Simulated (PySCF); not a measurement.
# SrF (SMILES [F][Sr]): USCS-MP2/def2-TZVPP (core potential)

Aim: the vertical ionisation energy of SrF at USCS-MP2/def2-TZVPP (core potential), from 2 runs. Input form: a Python script.

Program for the calculation: PySCF 2.14.0.

3 further runs of the same task are left out: 1 that didn't finish, 2 set aside as unsound or not needed. Runs told in other sessions of the task aren't counted.

## 1. Starting point

SrF has 2 atoms, charge 0, and is taken as a doublet. As SMILES, `[F][Sr]`. Geometry: a GFN2-xTB relaxation, a rough one for these elements and not checked as a minimum.

Bond lengths: F1–Sr2 1.943 Å.

## 2. A single-point energy at USCS-MP2/def2-TZVPP (core potential)

The input, start.xyz:

```xyz
2

F      0.000000     0.000000     0.000000
Sr     0.000000     0.000000     1.943020
```

The input, run.py:

```python
from pyscf import gto, mp

mol = gto.M(
    atom='start.xyz',
    ecp={'Sr': 'def2-svp'},
    max_memory=1860,
    verbose=3,
    basis='def2-tzvpp',
    spin=1,
)

mf = mol.UHF()
mf.conv_tol = 1e-10
mf.kernel()
if not mf.converged:
    mf = mf.newton().run(mf.mo_coeff, mf.mo_occ)

pt = mp.MP2(mf, frozen=1).run()
e_final = mf.e_tot + 1.2 * pt.e_corr_os + pt.e_corr_ss / 3
print('E(%s) = %.9f' % ('SCS-MP2', e_final))
```

On the command line:

```sh
$ OMP_NUM_THREADS=1 python run.py
```

The log of the run:

```text
converged SCF energy = -129.898013274922  <S^2> = 0.75040714  2S+1 = 2.0004071
E(UMP2) = -130.357984690934  E_corr = -0.459971416012556
E(SCS-UMP2) = -130.341605931017  E_corr = -0.443592656094652
E(SCS-MP2) = -130.341605931
```

It took 1.5 s on 1 thread of Arm Neoverse V2, shared host; peak memory 0.16 GiB.

## 3. The singlet cation, same level

The input, input.py:

```python
from pyscf import gto, scf, mp

mol = gto.Mole()
mol.atom = '''
F      0.000000     0.000000     0.000000
Sr     0.000000     0.000000     3.671776
'''
mol.max_memory = 1860
mol.unit = 'bohr'
mol.ecp = {'Sr': 'def2-svp'}
mol.spin = 0
mol.charge = 1
mol.verbose = 3
mol.basis = 'def2-tzvpp'
mol.build()

mf = scf.RHF(mol)
mf.conv_tol = 1e-10
mf.kernel()
if not mf.converged:
    mf = mf.newton().run(mf.mo_coeff, mf.mo_occ)

pt = mp.MP2(mf, frozen=1).run()
etot = mf.e_tot + 1.2 * pt.e_corr_os + pt.e_corr_ss / 3
print(f'total energy: {etot:.8f} hartree')
```

On the command line:

```sh
$ OMP_NUM_THREADS=1 python input.py
```

The log of the run:

```text
converged SCF energy = -129.71646473189
E(RMP2) = -130.166664965994  E_corr = -0.450200234103992
E(SCS-RMP2) = -130.152491378151  E_corr = -0.436026646260459
total energy: -130.15249138 hartree
```

It took 1.1 s on 1 thread of Arm Neoverse V2, shared host; peak memory 0.15 GiB.

## 4. Outcome

Level: USCS-MP2/def2-TZVPP (core potential), 1 core orbital frozen.

| quantity | value |
| --- | --- |
| doublet SrF: total energy | -130.34161 Eh |
| doublet SrF: dipole moment (Hartree–Fock density) | 2.23 D |
| doublet SrF: HOMO energy (Hartree–Fock orbitals) (highest over α and β) | -5.02 eV |
| doublet SrF: LUMO energy (Hartree–Fock orbitals) (lowest over α and β) | 0.19 eV |
| doublet SrF: correlation energy (1 core orbital frozen) | -443.6 mEh |
| doublet SrF: ⟨S²⟩ of the reference determinant | 0.750 |
| singlet cation: total energy | -130.15249 Eh |
| singlet cation: HOMO energy (Hartree–Fock orbitals) | -19.43 eV |
| singlet cation: LUMO energy (Hartree–Fock orbitals) | -4.86 eV |
| singlet cation: HOMO–LUMO gap (Hartree–Fock orbitals) | 14.57 eV |
| singlet cation: correlation energy (1 core orbital frozen) | -436.0 mEh |
| vertical ionisation energy (to the singlet cation) | 5.146 eV |

**Reading.** Removing an electron at fixed nuclei costs 5.15 eV (119 kcal/mol).
